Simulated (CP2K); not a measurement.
**revPBE-D3(BJ)/TZV2P-MOLOPT-PBE-GTH (core potential) run of GeH2ClF (SMILES [F][GeH2][Cl])**

What is the vertical singlet–triplet gap of GeH2ClF at revPBE-D3(BJ)/TZV2P-MOLOPT-PBE-GTH (core potential)? 

Program for the calculation: CP2K 2026.2.

1 further run of the same task is left out (set aside as unsound or not needed).

## Step 1: The molecule

The species is GeH2ClF (5 atoms), meant as a singlet with charge 0. As SMILES, `[F][GeH2][Cl]`. The shape is that of a PBE0-D4/def2-TZVP optimisation.

Bond lengths: F1–Ge2 1.730 Å, Ge2–Cl3 2.133 Å, Ge2–H4 1.528 Å, Ge2–H5 1.528 Å. Angles: F1–Ge2–Cl3 106.4°, F1–Ge2–H4 107.1°, F1–Ge2–H5 107.1°, Cl3–Ge2–H4 109.1°, Cl3–Ge2–H5 109.1°, H4–Ge2–H5 117.4°.

## Step 2: The energy at revPBE-D3(BJ)/TZV2P-MOLOPT-PBE-GTH (core potential)

File run.inp:

```
&GLOBAL
  PROJECT_NAME run
  RUN_TYPE ENERGY
  PRINT_LEVEL MEDIUM
&END

&FORCE_EVAL
  METHOD QUICKSTEP
  &DFT
    BASIS_SET_FILE_NAME BASIS_MOLOPT_UZH
    POTENTIAL_FILE_NAME POTENTIAL_UZH
    &QS
      METHOD GPW
      EPS_DEFAULT 1.0E-10
    &END
    &MGRID
      CUTOFF 400
      REL_CUTOFF 50
      NGRIDS 4
    &END
    &POISSON
      PERIODIC NONE
      POISSON_SOLVER MULTIPOLE
    &END
    &SCF
      SCF_GUESS ATOMIC
      EPS_SCF 1.0E-06
      MAX_SCF 100
      ADDED_MOS 10
      &DIAGONALIZATION
        ALGORITHM STANDARD
      &END
      &MIXING
        METHOD PULAY_MIXING
        ALPHA 0.4
        NBUFFER 8
      &END
    &END
    &XC
      &XC_FUNCTIONAL
        &PBE
          PARAMETRIZATION REVPBE
        &END
      &END
      &VDW_POTENTIAL
        POTENTIAL_TYPE PAIR_POTENTIAL
        &PAIR_POTENTIAL
          TYPE DFTD3(BJ)
          PARAMETER_FILE_NAME dftd3.dat
          REFERENCE_FUNCTIONAL revPBE
          R_CUTOFF 15
        &END
      &END
    &END
    &PRINT
      &MOMENTS
        PERIODIC F
        REFERENCE COM
        MAX_MOMENT 1
      &END
      &MO ON
        ENERGIES T
        OCCUPATION_NUMBERS T
        NDIGITS 6
        &EACH
          QS_SCF 0
        &END
        ADD_LAST NUMERIC
      &END
      &HIRSHFELD OFF
      &END
    &END
  &END
  &SUBSYS
    &CELL
      ABC 9.9 9.6 9.5
      PERIODIC NONE
    &END
    &COORD
      F      4.665800     4.357300     5.978000
      Ge     5.047700     4.776100     4.343900
      Cl     3.517500     6.110200     3.690500
      H      4.975400     3.489800     3.522000
      H      6.382500     5.519500     4.371100
    &END
    &KIND F
      BASIS_SET TZV2P-MOLOPT-PBE-GTH-q7
      POTENTIAL GTH-PBE-q7
    &END
    &KIND Ge
      BASIS_SET TZV2P-MOLOPT-PBE-GTH-q4
      POTENTIAL GTH-PBE-q4
    &END
    &KIND Cl
      BASIS_SET TZV2P-MOLOPT-PBE-GTH-q7
      POTENTIAL GTH-PBE-q7
    &END
    &KIND H
      BASIS_SET TZV2P-MOLOPT-PBE-GTH-q1
      POTENTIAL GTH-PBE-q1
    &END
  &END
&END
```

Command:

```sh
$ OMP_NUM_THREADS=1 cp2k.psmp -i run.inp > run.out 2>&1
```

Output, shortened:

```text
CP2K| version string:                                       CP2K version 2026.2
[...]
 GLOBAL| Method name                                                        CP2K
[...]
 GLOBAL| Run type                                                         ENERGY
[...]
 DFT| Spin restricted Kohn-Sham (RKS) calculation                            RKS
 DFT| Multiplicity                                                             1
[...]
 DFT| Charge                                                                   0
[...]
 FUNCTIONAL| PBE:
[...]
 QS| Method:                                                                 GPW
[...]
 QS| Density cutoff [a.u.]:                                                200.0
[...]
 QS| Relative density cutoff [a.u.]:                                        25.0
[...]
                             - Atoms:                                          5
[...]
                             - Spherical basis functions:                    115
[...]
 Number of electrons:                                                         20
[...]
     1 NoMix/Diag. 0.40E+00    0.8     1.17148498       -44.2033483131 -4.42E+01
[...]
    19 Pulay/Diag. 0.40E+00    0.9     0.00000017       -44.4286038353 -1.62E-07
  *** SCF run converged in    19 steps ***
[...]
  Overlap energy of the core charge distribution:               0.00000169592125
  Self energy of the core charge distribution:               -109.21907111687588
  Core Hamiltonian energy:                                     28.80372502012919
  Hartree energy:                                              45.50039004388033
  Exchange-correlation energy:                                 -9.50638133293802
  Dispersion energy:                                           -0.00726814539629
  Total energy:                                               -44.42860383527942
[...]
                     Mulliken Population Analysis
 #  Atom  Element  Kind  Atomic population                           Net charge
       1     F        1          7.484234                             -0.484234
       2     Ge       2          2.904902                              1.095098
       3     Cl       3          7.368185                             -0.368185
       4     H        4          1.121553                             -0.121553
       5     H        4          1.121127                             -0.121127
 # Total charge                             20.000000                 -0.000000
[...]
  Dipole moment [Debye]
    X=  0.1654824E+01 Y= -0.5476101E+00 Z= -0.1441579E+01  Total=      2.2619614
 ENERGY| Total FORCE_EVAL ( QS ) energy [hartree]            -44.428603835279418
[...]
```

Wall time 19 s (1 thread of Arm Neoverse V2, shared host); peak memory 1.2 GiB.

## Step 3: The triplet

File job.inp:

```
&GLOBAL
 PROJECT job
 RUN_TYPE ENERGY
 PRINT_LEVEL MEDIUM
&END GLOBAL
&FORCE_EVAL
 METHOD QS
 &DFT
  BASIS_SET_FILE_NAME BASIS_MOLOPT_UZH
  POTENTIAL_FILE_NAME POTENTIAL_UZH
  CHARGE 0
  MULTIPLICITY 3
  LSD T
  ! Quickstep
  &QS
   METHOD GPW
   EPS_DEFAULT 1.0E-10
  &END QS
  &MGRID
   CUTOFF 400
   REL_CUTOFF 50
   NGRIDS 4
  &END MGRID
  &POISSON
   PERIODIC NONE
   POISSON_SOLVER MULTIPOLE
  &END POISSON
  &SCF
   SCF_GUESS ATOMIC
   EPS_SCF 1.0E-06
   MAX_SCF 30
   &OT ON
    MINIMIZER DIIS
    PRECONDITIONER FULL_ALL
   &END OT
   &OUTER_SCF
    EPS_SCF 1.0E-06
    MAX_SCF 10
   &END OUTER_SCF
  &END SCF
  ! exchange and correlation
  &XC
   &XC_FUNCTIONAL
    &PBE
     PARAMETRIZATION REVPBE
    &END PBE
   &END XC_FUNCTIONAL
   &VDW_POTENTIAL
    POTENTIAL_TYPE PAIR_POTENTIAL
    &PAIR_POTENTIAL
     TYPE DFTD3(BJ)
     PARAMETER_FILE_NAME dftd3.dat
     REFERENCE_FUNCTIONAL revPBE
     R_CUTOFF 15
    &END PAIR_POTENTIAL
   &END VDW_POTENTIAL
  &END XC
  ! extra output
  &PRINT
   &MOMENTS
    PERIODIC F
    REFERENCE COM
    MAX_MOMENT 1
   &END MOMENTS
   &MO_CUBES
    NLUMO 5
    NHOMO -1
    WRITE_CUBE F
   &END MO_CUBES
   &HIRSHFELD OFF
   &END HIRSHFELD
  &END PRINT
 &END DFT
 ! atoms, cell and kinds
 &SUBSYS
  ! box in angstrom
  &CELL
   ABC [angstrom] 9.9 9.6 9.5
   PERIODIC NONE
  &END CELL
  &COORD
   SCALED T
   F    0.47129293   0.45388542   0.62926316
   Ge   0.50986869   0.49751042   0.45725263
   Cl   0.35530303   0.63647917   0.38847368
   H    0.50256566   0.36352083   0.37073684
   H    0.64469697   0.57494792   0.46011579
  &END COORD
  &KIND F
   BASIS_SET TZV2P-MOLOPT-PBE-GTH-q7
   POTENTIAL GTH-PBE-q7
  &END KIND
  &KIND Ge
   BASIS_SET TZV2P-MOLOPT-PBE-GTH-q4
   POTENTIAL GTH-PBE-q4
  &END KIND
  &KIND Cl
   BASIS_SET TZV2P-MOLOPT-PBE-GTH-q7
   POTENTIAL GTH-PBE-q7
  &END KIND
  &KIND H
   BASIS_SET TZV2P-MOLOPT-PBE-GTH-q1
   POTENTIAL GTH-PBE-q1
  &END KIND
 &END SUBSYS
&END FORCE_EVAL
```

Command:

```sh
$ OMP_NUM_THREADS=1 cp2k.psmp -i job.inp -o job.out
```

Output, shortened:

```text
CP2K| version string:                                       CP2K version 2026.2
[...]
 GLOBAL| Method name                                                        CP2K
[...]
 GLOBAL| Run type                                                         ENERGY
[...]
 DFT| Spin unrestricted (spin-polarized) Kohn-Sham calculation               UKS
 DFT| Multiplicity                                                             3
[...]
 DFT| Charge                                                                   0
[...]
 FUNCTIONAL| PBE:
[...]
 QS| Method:                                                                 GPW
[...]
 QS| Density cutoff [a.u.]:                                                200.0
[...]
 QS| Relative density cutoff [a.u.]:                                        25.0
[...]
                             - Atoms:                                          5
[...]
                             - Spherical basis functions:                    115
[...]
 Number of electrons:                                                         11
[...]
     1 OT DIIS     0.15E+00    1.3     0.07620950       -42.5922401081 -4.26E+01
[...]
    18 OT DIIS     0.15E+00    1.4     0.00000100       -44.1997944859 -2.85E-09
  *** SCF run converged in    18 steps ***
[...]
  Overlap energy of the core charge distribution:               0.00000169592069
  Self energy of the core charge distribution:               -109.21907111687588
  Core Hamiltonian energy:                                     29.07216198169365
  Hartree energy:                                              45.43443702698816
  Exchange-correlation energy:                                 -9.48005592837494
  Dispersion energy:                                           -0.00726814529962
  Total energy:                                               -44.19979448594796
[...]
  Dipole moment [Debye]
    X=  0.6484867E+00 Y=  0.1634511E+00 Z= -0.1453849E+01  Total=      1.6002899
[...]
 WARNING : did not converge in ot_eigensolver
 number of iterations          299  exceeded maximum
 current gradient / target gradient   2.9105553867835824E-004  /    1.0000000000000001E-005
[...]
 WARNING : did not converge in ot_eigensolver
 number of iterations          299  exceeded maximum
 current gradient / target gradient   1.9425185516226017E-004  /    1.0000000000000001E-005
[...]
 HOMO - LUMO gap [eV] :    0.619920
 ENERGY| Total FORCE_EVAL ( QS ) energy [hartree]            -44.199794485947962
[...]
```

Wall time 72 s (1 thread of Arm Neoverse V2, shared host); peak memory 0.93 GiB.

## Step 4: Outcome

Level: revPBE-D3(BJ)/TZV2P-MOLOPT-PBE-GTH (core potential).

| quantity | value |
| --- | --- |
| singlet: total energy | -44.42860 Eh |
| singlet: dipole moment | 2.26 D |
| singlet: HOMO energy | -7.76 eV |
| singlet: LUMO energy | -1.31 eV |
| singlet: HOMO–LUMO gap | 6.45 eV |
| singlet: dispersion energy | -19.08 kJ/mol |
| triplet: total energy | -44.19979 Eh |
| triplet: dipole moment | 1.60 D |
| triplet: HOMO energy (highest over α and β) | -1.88 eV |
| triplet: dispersion energy | -19.08 kJ/mol |
| triplet: ⟨S²⟩ | 2.005 |
| vertical energy of the triplet above the singlet | 6.226 eV |

In words: At this shape the triplet lies 6.23 eV (601 kJ/mol) above the singlet.
